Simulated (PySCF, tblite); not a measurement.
# C₂H₆F₆N₂Te, a solvent cluster: infrared bands, interaction energy, NMR shifts and electronic excitations

Wanted: the infrared bands, interaction energy, NMR shifts and electronic excitations for `FC(F)(F)[Te]C(F)(F)F` with 2 × `N`.

Computed with tblite 0.8.0 and PySCF 2.14.0; each step states its level. No surroundings beyond the atoms listed, unless a continuum is named. Atoms count from 0, parts from 1.

### 1 The system as given

17 atoms, charge 0, multiplicity 1; geometry: rigid parts in contact. Parts: 1 = atoms 0–8, `FC(F)(F)[Te]C(F)(F)F`, charge 0; 2 = atoms 9–12, `N`, charge 0; 3 = atoms 13–16, `N`, charge 0.

### 2 Docking the parts with GFN2-xTB

What the job is given:

```
{"job": {"kind": "dock", "xc": "GFN2-xTB", "basis": "xTB"}, "charge": 0, "multiplicity": 1, "parts": [{"atoms": "0-8", "charge": 0, "multiplicity": 1}, {"atoms": "9-12", "charge": 0, "multiplicity": 1}, {"atoms": "13-16", "charge": 0, "multiplicity": 1}]}
F      0.163714    -1.801377     1.192371
C      1.008618    -1.005284     0.515950
F      2.161655    -1.694960     0.421432
F      1.250480     0.070074     1.278931
Te     0.273093    -0.454375    -1.488849
C     -1.043155     1.076890    -0.640091
F     -1.803712     1.629482    -1.596263
F     -1.871844     0.569152     0.278176
F     -0.346994     2.061324    -0.063306
N     -0.405222    -0.327428    -4.067371
H     -0.058734    -1.264402    -4.259061
H     -1.408581    -0.349808    -4.208574
H     -0.006631     0.292005    -4.765037
N      0.627850    -3.505200    -2.161889
H      0.196964    -3.683465    -1.258402
H      0.582060    -4.380207    -2.682664
H      1.609945    -3.314559    -1.995202
```

Level: GFN2-xTB search for minima from random contacts, gas phase.

The run is started by

```console
OMP_NUM_THREADS=1 python cluster_run.py task.json out
```

One launch serves the whole session: the jobs run in the order shown.

Output:

```text
step      E/eV     max force
  0   -1214.79526    0.296
  1   -1214.80062    0.282
  2   -1214.81259    0.232
  3   -1214.81956    0.213
  4   -1214.82723    0.197
  5   -1214.83287    0.190
  6   -1214.83940    0.208
  7   -1214.84555    0.219
  8   -1214.85160    0.213
  9   -1214.85776    0.230
 10   -1214.86586    0.313
 11   -1214.87809    0.464
 12   -1214.89452    0.516
 13   -1214.91172    0.423
 14   -1214.92857    0.347
 15   -1214.94318    0.477
 16   -1214.95333    0.627
 17   -1214.96849    0.650
 18   -1214.98563    0.422
 19   -1215.01422    0.370
 20   -1215.02232    0.259
 21   -1215.02871    0.405
 22   -1215.03363    0.189
 23   -1215.03702    0.144
 24   -1215.04366    0.201
 25   -1215.04609    0.187
 26   -1215.05296    0.205
 27   -1215.05936    0.199
 28   -1215.06514    0.138
 29   -1215.06781    0.128
 30   -1215.06962    0.104
 31   -1215.07166    0.106
 32   -1215.07471    0.142
 33   -1215.07987    0.148
 34   -1215.08842    0.189
 35   -1215.09522    0.199
 36   -1215.10075    0.158
 37   -1215.10473    0.132
 38   -1215.10813    0.128
 39   -1215.11141    0.167
 40   -1215.11499    0.189
 41   -1215.12004    0.199
 42   -1215.12830    0.216
 43   -1215.13767    0.211
 44   -1215.14698    0.259
 45   -1215.15367    0.283
 46   -1215.15488    0.347
 47   -1215.16036    0.192
 48   -1215.16372    0.173
 49   -1215.17070    0.195
 50   -1215.17388    0.200
 51   -1215.17747    0.252
 52   -1215.18026    0.194
 53   -1215.18270    0.145
 54   -1215.18430    0.101
 55   -1215.18590    0.097
 56   -1215.18751    0.127
 57   -1215.18938    0.129
 58   -1215.19133    0.106
 59   -1215.19297    0.090
 60   -1215.19403    0.099
 61   -1215.19478    0.100
 62   -1215.19550    0.072
 63   -1215.19636    0.092
 64   -1215.19730    0.092
 65   -1215.19805    0.073
 66   -1215.19852    0.044
 67   -1215.19887    0.037
 68   -1215.19930    0.052
 69   -1215.19982    0.077
 70   -1215.20037    0.080
 71   -1215.20091    0.061
 72   -1215.20143    0.049
 73   -1215.20187    0.050
 74   -1215.20215    0.040
 75   -1215.20233    0.032
 76   -1215.20250    0.034
 77   -1215.20271    0.040
 78   -1215.20293    0.042
 79   -1215.20316    0.057
 80   -1215.20338    0.057
 81   -1215.20360    0.042
 82   -1215.20379    0.035
 83   -1215.20393    0.026
 84   -1215.20401    0.022
 85   -1215.20408    0.019
 86   -1215.20414    0.017
 87   -1215.20420    0.023
 88   -1215.20426    0.021
 89   -1215.20434    0.022
 90   -1215.20447    0.031
 91   -1215.20466    0.035
 92   -1215.20487    0.033
 93   -1215.20502    0.022
 94   -1215.20512    0.022
 95   -1215.20518    0.018
 96   -1215.20522    0.014

distinct minima (kcal/mol above the lowest): 0.00 2.80 4.44
binding energy -31.346 kcal/mol
```

The steps of the relaxation:

```
step  energy from step 0 (eV)  largest force (eV/Å)
   0                   0.0000                0.2967
   4                  -0.0320                0.1967
   8                  -0.0563                0.2131
  12                  -0.0993                0.5155
  16                  -0.1581                0.6275
  20                  -0.2271                0.2587
  24                  -0.2484                0.2001
  28                  -0.2699                0.1380
  32                  -0.2794                0.1422
  36                  -0.3055                0.1587
  40                  -0.3197                0.1881
  44                  -0.3517                0.2590
  48                  -0.3685                0.1732
  52                  -0.3850                0.1936
  56                  -0.3922                0.1270
  60                  -0.3988                0.0982
  64                  -0.4020                0.0923
  68                  -0.4040                0.0515
  72                  -0.4062                0.0490
  76                  -0.4072                0.0340
  80                  -0.4081                0.0571
  84                  -0.4087                0.0213
  88                  -0.4090                0.0205
  92                  -0.4096                0.0335
  96                  -0.4100                0.0134
```

Close pairs (by a distance rule), those that changed most:

```
   bond  before (Å)  after (Å)  change (Å)
 Te4–C5       2.190      2.202      +0.012
  C5–F6       1.341      1.350      +0.009
  C5–F8       1.337      1.344      +0.008
N13–H15       1.019      1.013      -0.006
  C1–F2       1.347      1.352      +0.005
  C5–F7       1.337      1.342      +0.005
  F0–C1       1.344      1.349      +0.005
 C1–Te4       2.205      2.202      -0.004
```

Contacts between the parts in the structure taken on (a selection, picked against the atoms' radii; other short pairs can be missing):

```
    atoms  distance (Å)  kind (by distance and angle)  angle (°)
Te4···N13          2.68                chalcogen bond        164
 Te4···N9          2.69                chalcogen bond        168
```

Minima and a leading contact of each: 0.00 kcal/mol, Te4···N13 2.68 Å (chalcogen bond); 2.80 kcal/mol, Te4···N9 2.64 Å (chalcogen bond); 4.44 kcal/mol, H11···N13 1.80 Å (hydrogen bond).

### 3 Infrared spectrum: GFN2-xTB

What the job is given:

```
{"job": {"kind": "ir", "xc": "GFN2-xTB", "basis": "xTB"}, "charge": 0, "multiplicity": 1, "parts": [{"atoms": "0-8", "charge": 0, "multiplicity": 1}, {"atoms": "9-12", "charge": 0, "multiplicity": 1}, {"atoms": "13-16", "charge": 0, "multiplicity": 1}]}
F     -0.183493    -2.005494     1.167428
C      0.700346    -1.279446     0.453047
F      1.870059    -1.952829     0.537116
F      0.888585    -0.132834     1.114806
Te     0.072052    -0.989109    -1.636823
C     -0.752950     0.953986    -1.010260
F     -1.612377     1.468772    -1.914990
F     -1.446598     0.845387     0.133952
F      0.183451     1.898325    -0.815361
N     -0.823633    -0.113586    -4.011737
H     -0.661609    -0.772362    -4.764582
H     -1.821243     0.058792    -3.956057
H     -0.381676     0.763108    -4.265599
N      1.117312    -3.453516    -1.647148
H      0.664404    -4.009312    -0.929438
H      1.010489    -3.940104    -2.529445
H      2.106388    -3.421914    -1.424759
```

With the program's defaults for keys left out, this is: GFN2-xTB harmonic vibrations, gas phase.

Output:

```text
mode    cm-1     km/mol
  1     -19.9      1.13
  2      38.6      0.52
  3      53.1      0.19
  4      72.7      0.93
  5      77.5      1.70
  6      83.7      1.02
  7      95.5      1.39
  8     135.5      2.65
  9     147.2      1.02
 10     187.9      5.92
 11     206.1      1.91
 12     213.1      4.79
 13     220.8     23.48
 14     223.9     20.99
 15     239.3     29.13
 16     245.8     49.92
 17     262.5     23.29
 18     324.0     62.36
 19     331.6     24.92
 20     345.6    113.64
 21     354.9    143.54
 22     455.4      5.73
 23     461.8     10.46
 24     463.7      2.24
 25     467.2      0.52
 26     634.5      4.81
 27     636.7      8.44
 28     998.9    201.26
 29    1012.4    161.38
 30    1038.1    491.24
 31    1038.8     88.50
 32    1065.4    187.11
 33    1096.0    333.05
 34    1205.2    270.39
 35    1210.8     70.63
 36    1537.2      3.53
 37    1539.3     71.71
 38    1542.1     21.90
 39    1543.0     58.41
 40    3414.8     28.48
 41    3417.9     16.04
 42    3447.0      4.67
 43    3451.8      5.32
 44    3459.7      2.83
 45    3460.2      2.21
```

The strongest bands and the atoms that carry them:

```
cm⁻¹  km/mol                                   atoms
 999   201.3                        C1 61 %, F2 15 %
1012   161.4               C5 53 %, C1 18 %, F6 13 %
1038   491.2               C5 56 %, C1 14 %, F8 14 %
1065   187.1               C5 50 %, C1 17 %, F6 10 %
1096   333.1               C1 48 %, C5 19 %, F3 18 %
1205   270.4  H11 17 %, H12 16 %, H10 15 %, H16 12 %
```

Strongest bands of the parts alone (cm⁻¹, km/mol): part 1: 1069 (430), 1084 (598), 1097 (299); part 2: 1160 (211), 1593 (28), 1593 (28); part 3: 1160 (211), 1593 (28), 1593 (28). Tight-binding stretches of bonds to Ge, As and heavier atoms can be hundreds of cm⁻¹ off.

On forming the cluster at 298.15 K and 1 atm (harmonic, kcal/mol): zero-point energy +2.77, all enthalpy terms beyond the electronic energy +1.89, −TΔS +19.60. 1 imaginary mode is left out of these sums, so they are rough.

### 4 Interaction energy: PBE0-D3(BJ)/def2-SVP

Same as in step 3 but for these lines:

```diff
@@ -1,2 +1,2 @@
-{"job": {"kind": "ir", "xc": "GFN2-xTB", "basis": "xTB"}, "charge": 0, "multiplicity": 1, "parts": [{"atoms": "0-8", "charge": 0, "multiplicity": 1}, {"atoms": "9-12", "charge": 0, "multiplicity": 1}, {"atoms": "13-16", "charge": 0, "multiplicity": 1}]}
+{"job": {"kind": "inter", "xc": "PBE0", "basis": "def2-SVP", "disp": "d3bj", "pairs": true}, "charge": 0, "multiplicity": 1, "parts": [{"atoms": "0-8", "charge": 0, "multiplicity": 1}, {"atoms": "9-12", "charge": 0, "multiplicity": 1}, {"atoms": "13-16", "charge": 0, "multiplicity": 1}]}
 F     -0.183493    -2.005494     1.167428
```

Method: PBE0-D3(BJ)/def2-SVP interaction energy, counterpoise and uncorrected, gas phase.

Output:

```text
part 1, own basis, geometry of the cluster
coarse grid: 50192 points
cycle   1  E = -940.1263542934  dE = -2.475e+01  |g| = 2.891e+00  |ddm| = 8.660e+00
cycle   2  E = -937.9847908503  dE =  2.142e+00  |g| = 3.726e+00  |ddm| = 9.005e+00
cycle   3  E = -941.9191821836  dE = -3.934e+00  |g| = 8.299e-01  |ddm| = 5.833e+00
cycle   4  E = -942.0599911206  dE = -1.408e-01  |g| = 4.362e-01  |ddm| = 1.319e+00
cycle   5  E = -942.1010606658  dE = -4.107e-02  |g| = 1.542e-01  |ddm| = 4.586e-01
cycle   6  E = -942.1052114724  dE = -4.151e-03  |g| = 1.936e-02  |ddm| = 1.180e-01
cycle   7  E = -942.1052801027  dE = -6.863e-05  |g| = 8.496e-03  |ddm| = 2.102e-02
cycle   8  E = -942.1052928476  dE = -1.274e-05  |g| = 3.218e-03  |ddm| = 7.828e-03
cycle   9  E = -942.1052946674  dE = -1.820e-06  |g| = 4.750e-04  |ddm| = 2.798e-03
final grid: 106088 points
cycle  10  E = -942.1053079746  dE =  8.680e-09  |g| = 6.333e-04  |ddm| = 1.703e-03
cycle  11  E = -942.1053078649  dE =  1.097e-07  |g| = 9.241e-04  |ddm| = 1.703e-03
cycle  12  E = -942.1053080847  dE = -2.198e-07  |g| = 7.772e-05  |ddm| = 9.595e-04
cycle  13  E = -942.1053080858  dE = -1.096e-09  |g| = 1.342e-05  |ddm| = 6.768e-05
cycle  14  E = -942.1053080858  dE = -2.797e-11  |g| = 1.563e-06  |ddm| = 1.228e-05
converged SCF energy = -942.1053080858

part 2, own basis, geometry of the cluster
coarse grid: 2928 points
cycle   1  E = -56.4089884321  dE = -8.633e-02  |g| = 3.670e-01  |ddm| = 1.607e+00
cycle   2  E = -56.3969545599  dE =  1.203e-02  |g| = 4.383e-01  |ddm| = 5.817e-01
cycle   3  E = -56.4385359994  dE = -4.158e-02  |g| = 1.730e-02  |ddm| = 3.283e-01
cycle   4  E = -56.4385975529  dE = -6.155e-05  |g| = 1.762e-03  |ddm| = 1.463e-02
cycle   5  E = -56.4385981575  dE = -6.046e-07  |g| = 2.212e-04  |ddm| = 1.473e-03
final grid: 27112 points
cycle   6  E = -56.4404490544  dE = -4.384e-06  |g| = 5.226e-03  |ddm| = 8.240e-03
cycle   7  E = -56.4404459567  dE =  3.098e-06  |g| = 6.518e-03  |ddm| = 8.430e-03
cycle   8  E = -56.4404549342  dE = -8.978e-06  |g| = 4.669e-05  |ddm| = 4.607e-03
cycle   9  E = -56.4404549348  dE = -6.224e-10  |g| = 1.152e-05  |ddm| = 5.059e-05
converged SCF energy = -56.4404549348

part 3, own basis, geometry of the cluster
coarse grid: 2928 points
cycle   1  E = -56.4091075941  dE = -8.660e-02  |g| = 3.670e-01  |ddm| = 1.607e+00
cycle   2  E = -56.3970637536  dE =  1.204e-02  |g| = 4.384e-01  |ddm| = 5.815e-01
cycle   3  E = -56.4386510376  dE = -4.159e-02  |g| = 1.731e-02  |ddm| = 3.283e-01
cycle   4  E = -56.4387126875  dE = -6.165e-05  |g| = 1.762e-03  |ddm| = 1.464e-02
cycle   5  E = -56.4387132924  dE = -6.049e-07  |g| = 2.213e-04  |ddm| = 1.475e-03
final grid: 27112 points
cycle   6  E = -56.4404484756  dE = -4.214e-06  |g| = 5.307e-03  |ddm| = 8.542e-03
cycle   7  E = -56.4404452805  dE =  3.195e-06  |g| = 6.617e-03  |ddm| = 8.542e-03
cycle   8  E = -56.4404545336  dE = -9.253e-06  |g| = 4.626e-05  |ddm| = 4.676e-03
cycle   9  E = -56.4404545342  dE = -6.476e-10  |g| = 1.172e-05  |ddm| = 5.501e-05
converged SCF energy = -56.4404545342

part 1, own basis, relaxed alone
coarse grid: 50192 points
cycle   1  E = -940.1475252658  dE = -2.464e+01  |g| = 2.891e+00  |ddm| = 8.681e+00
cycle   2  E = -938.2509568061  dE =  1.897e+00  |g| = 3.430e+00  |ddm| = 9.487e+00
cycle   3  E = -941.8660360718  dE = -3.615e+00  |g| = 9.405e-01  |ddm| = 6.578e+00
cycle   4  E = -942.0833082710  dE = -2.173e-01  |g| = 3.551e-01  |ddm| = 1.334e+00
cycle   5  E = -942.1071073454  dE = -2.380e-02  |g| = 1.565e-01  |ddm| = 3.958e-01
cycle   6  E = -942.1110008803  dE = -3.894e-03  |g| = 1.818e-02  |ddm| = 1.094e-01
cycle   7  E = -942.1110559904  dE = -5.511e-05  |g| = 5.295e-03  |ddm| = 1.819e-02
cycle   8  E = -942.1110615413  dE = -5.551e-06  |g| = 2.744e-03  |ddm| = 6.309e-03
final grid: 106088 points
cycle   9  E = -942.1110787709  dE =  1.095e-06  |g| = 3.825e-03  |ddm| = 4.250e-03
cycle  10  E = -942.1110763426  dE =  2.428e-06  |g| = 5.461e-03  |ddm| = 5.739e-03
cycle  11  E = -942.1110810972  dE = -4.755e-06  |g| = 1.120e-04  |ddm| = 3.371e-03
cycle  12  E = -942.1110810994  dE = -2.199e-09  |g| = 1.323e-05  |ddm| = 9.758e-05
cycle  13  E = -942.1110810994  dE = -3.479e-11  |g| = 3.805e-06  |ddm| = 1.701e-05
converged SCF energy = -942.1110810994

part 2, own basis, relaxed alone
coarse grid: 2928 points
cycle   1  E = -56.4089432937  dE = -8.418e-02  |g| = 3.678e-01  |ddm| = 1.608e+00
cycle   2  E = -56.3969594473  dE =  1.198e-02  |g| = 4.387e-01  |ddm| = 5.823e-01
cycle   3  E = -56.4385842725  dE = -4.162e-02  |g| = 1.722e-02  |ddm| = 3.284e-01
cycle   4  E = -56.4386452334  dE = -6.096e-05  |g| = 1.760e-03  |ddm| = 1.456e-02
cycle   5  E = -56.4386458357  dE = -6.023e-07  |g| = 2.209e-04  |ddm| = 1.469e-03
final grid: 27112 points
cycle   6  E = -56.4404384958  dE = -4.265e-06  |g| = 5.279e-03  |ddm| = 8.374e-03
cycle   7  E = -56.4404353652  dE =  3.131e-06  |g| = 6.569e-03  |ddm| = 8.471e-03
cycle   8  E = -56.4404444792  dE = -9.114e-06  |g| = 4.590e-05  |ddm| = 4.646e-03
cycle   9  E = -56.4404444798  dE = -5.821e-10  |g| = 1.155e-05  |ddm| = 4.780e-05
converged SCF energy = -56.4404444798

part 3, own basis, relaxed alone: E = -56.4404444798 (as before)

cluster
final grid: 160304 points
cycle   1  E = -1055.0140019727  dE = -3.981e-02  |g| = 1.432e-01  |ddm| = 1.035e+00
cycle   2  E = -1055.0092306632  dE =  4.771e-03  |g| = 2.008e-01  |ddm| = 4.158e-01
cycle   3  E = -1055.0195589499  dE = -1.033e-02  |g| = 1.514e-02  |ddm| = 2.529e-01
cycle   4  E = -1055.0195904839  dE = -3.153e-05  |g| = 7.876e-03  |ddm| = 1.544e-02
cycle   5  E = -1055.0196006901  dE = -1.021e-05  |g| = 1.555e-03  |ddm| = 6.422e-03
cycle   6  E = -1055.0196012419  dE = -5.519e-07  |g| = 4.446e-04  |ddm| = 1.962e-03
cycle   7  E = -1055.0196012845  dE = -4.259e-08  |g| = 8.134e-05  |ddm| = 4.685e-04
cycle   8  E = -1055.0196012860  dE = -1.490e-09  |g| = 2.709e-05  |ddm| = 1.212e-04
cycle   9  E = -1055.0196012861  dE = -1.410e-10  |g| = 1.124e-05  |ddm| = 3.693e-05
converged SCF energy = -1055.0196012861

part 1 in the basis of the cluster
final grid: 160304 points
cycle   1  E = -942.1094824116  dE = -4.185e-03  |g| = 1.097e-02  |ddm| = 2.638e-01
cycle   2  E = -942.1094969033  dE = -1.449e-05  |g| = 1.151e-02  |ddm| = 2.182e-02
cycle   3  E = -942.1095181335  dE = -2.123e-05  |g| = 2.045e-03  |ddm| = 8.916e-03
cycle   4  E = -942.1095187198  dE = -5.863e-07  |g| = 7.751e-04  |ddm| = 1.849e-03
cycle   5  E = -942.1095188498  dE = -1.300e-07  |g| = 1.974e-04  |ddm| = 9.721e-04
cycle   6  E = -942.1095188599  dE = -1.002e-08  |g| = 2.328e-05  |ddm| = 2.966e-04
cycle   7  E = -942.1095188600  dE = -9.959e-11  |g| = 1.447e-05  |ddm| = 3.750e-05
converged SCF energy = -942.1095188600

part 2 in the basis of the cluster
final grid: 160304 points
cycle   1  E = -56.4446565640  dE = -4.197e-03  |g| = 1.806e-02  |ddm| = 3.107e-01
cycle   2  E = -56.4447015007  dE = -4.494e-05  |g| = 1.903e-02  |ddm| = 3.728e-02
cycle   3  E = -56.4447793491  dE = -7.785e-05  |g| = 2.348e-03  |ddm| = 1.519e-02
cycle   4  E = -56.4447809167  dE = -1.568e-06  |g| = 8.359e-05  |ddm| = 3.315e-03
cycle   5  E = -56.4447809186  dE = -1.810e-09  |g| = 1.995e-05  |ddm| = 1.154e-04
cycle   6  E = -56.4447809187  dE = -9.842e-11  |g| = 1.570e-06  |ddm| = 2.290e-05
converged SCF energy = -56.4447809187

part 3 in the basis of the cluster
final grid: 160304 points
cycle   1  E = -56.4447437638  dE = -4.275e-03  |g| = 1.833e-02  |ddm| = 3.055e-01
cycle   2  E = -56.4447885772  dE = -4.481e-05  |g| = 1.938e-02  |ddm| = 3.750e-02
cycle   3  E = -56.4448693064  dE = -8.073e-05  |g| = 2.363e-03  |ddm| = 1.543e-02
cycle   4  E = -56.4448708974  dE = -1.591e-06  |g| = 9.860e-05  |ddm| = 3.330e-03
cycle   5  E = -56.4448708998  dE = -2.481e-09  |g| = 2.131e-05  |ddm| = 1.271e-04
cycle   6  E = -56.4448708999  dE = -1.167e-10  |g| = 1.656e-06  |ddm| = 2.543e-05
converged SCF energy = -56.4448708999

parts 1 and 2 in the basis of the cluster
final grid: 160304 points
cycle   1  E = -998.5651255422  dE = -2.370e-02  |g| = 1.151e-01  |ddm| = 7.686e-01
cycle   2  E = -998.5612746886  dE =  3.851e-03  |g| = 1.720e-01  |ddm| = 3.238e-01
cycle   3  E = -998.5688201893  dE = -7.546e-03  |g| = 1.199e-02  |ddm| = 1.944e-01
cycle   4  E = -998.5688417305  dE = -2.154e-05  |g| = 6.136e-03  |ddm| = 1.378e-02
cycle   5  E = -998.5688480126  dE = -6.282e-06  |g| = 1.426e-03  |ddm| = 5.168e-03
cycle   6  E = -998.5688485358  dE = -5.231e-07  |g| = 3.942e-04  |ddm| = 1.881e-03
cycle   7  E = -998.5688485700  dE = -3.425e-08  |g| = 8.752e-05  |ddm| = 4.247e-04
cycle   8  E = -998.5688485717  dE = -1.705e-09  |g| = 2.423e-05  |ddm| = 1.172e-04
cycle   9  E = -998.5688485718  dE = -1.110e-10  |g| = 1.099e-05  |ddm| = 3.062e-05
converged SCF energy = -998.5688485718

parts 1 and 3 in the basis of the cluster
final grid: 160304 points
cycle   1  E = -998.5659924526  dE = -2.448e-02  |g| = 1.156e-01  |ddm| = 7.732e-01
cycle   2  E = -998.5621273136  dE =  3.865e-03  |g| = 1.725e-01  |ddm| = 3.256e-01
cycle   3  E = -998.5697180414  dE = -7.591e-03  |g| = 1.219e-02  |ddm| = 1.955e-01
cycle   4  E = -998.5697401331  dE = -2.209e-05  |g| = 6.266e-03  |ddm| = 1.383e-02
cycle   5  E = -998.5697466549  dE = -6.522e-06  |g| = 1.447e-03  |ddm| = 5.235e-03
cycle   6  E = -998.5697471901  dE = -5.352e-07  |g| = 4.059e-04  |ddm| = 1.919e-03
cycle   7  E = -998.5697472262  dE = -3.601e-08  |g| = 8.754e-05  |ddm| = 4.314e-04
cycle   8  E = -998.5697472278  dE = -1.682e-09  |g| = 2.549e-05  |ddm| = 1.158e-04
cycle   9  E = -998.5697472279  dE = -1.157e-10  |g| = 1.115e-05  |ddm| = 3.179e-05
converged SCF energy = -998.5697472279

parts 2 and 3 in the basis of the cluster
final grid: 160304 points
cycle   1  E = -112.8867693651  dE = -7.993e-03  |g| = 2.794e-02  |ddm| = 4.390e-01
cycle   2  E = -112.8867966196  dE = -2.725e-05  |g| = 3.141e-02  |ddm| = 5.225e-02
cycle   3  E = -112.8870081585  dE = -2.115e-04  |g| = 2.598e-03  |ddm| = 2.443e-02
cycle   4  E = -112.8870100683  dE = -1.910e-06  |g| = 1.867e-04  |ddm| = 3.565e-03
cycle   5  E = -112.8870100768  dE = -8.470e-09  |g| = 2.331e-05  |ddm| = 1.868e-04
cycle   6  E = -112.8870100770  dE = -1.534e-10  |g| = 1.026e-05  |ddm| = 3.376e-05
converged SCF energy = -112.8870100770

Interaction energy (kcal/mol)
  counterpoise      -16.355
  uncorrected       -24.478
  dispersion part    -3.535
  deformation         3.604
  binding           -12.751

Decomposition of the uncorrected value (kcal/mol)
  electrostatic     -46.761
  Pauli              54.313
  orbital           -28.496
  dispersion         -3.535

Charge of each part in the cluster: -0.146 0.073 0.074

Pairs (kcal/mol): 1-2 -10.809, 1-3 -11.395, 2-3 1.560
  two-body sum -20.644, many-body rest 4.289
```

Wall time 2.5 min (1 thread of Intel Xeon 6975P-C, shared host); peak memory 0.66 GiB.

Contacts at this geometry (a selection, picked against the atoms' radii; other short pairs can be missing):

```
    atoms  distance (Å)  kind (by distance and angle)  angle (°)
Te4···N13          2.68                chalcogen bond        164
 Te4···N9          2.69                chalcogen bond        168
```

The decomposition goes in steps from the parts' own densities: electrostatics between them unchanged, then the rise on making their orbitals orthogonal (called Pauli here; it holds the exchange-correlation between the parts too, so it can be small or negative at long range), then orbital relaxation, then the dispersion term. Charges of the parts share the cluster's density out in proportion to the parts' own densities.

The SCF energies in the log hold no dispersion term; the tabulated energies do.

The parts:

```
part                SMILES  deformation (kcal/mol)  HOMO alone (eV)  charge in the cluster (e)
   1  FC(F)(F)[Te]C(F)(F)F                    3.62            -7.20                     -0.146
   2                     N                   -0.01            -7.05                      0.073
   3                     N                   -0.01            -7.05                      0.074
```

0.39 electrons are displaced on forming the cluster; the change lies nearest to Te4 20 %; C1, C5 about 10 % each.

(Continued in part 2 of 4.)
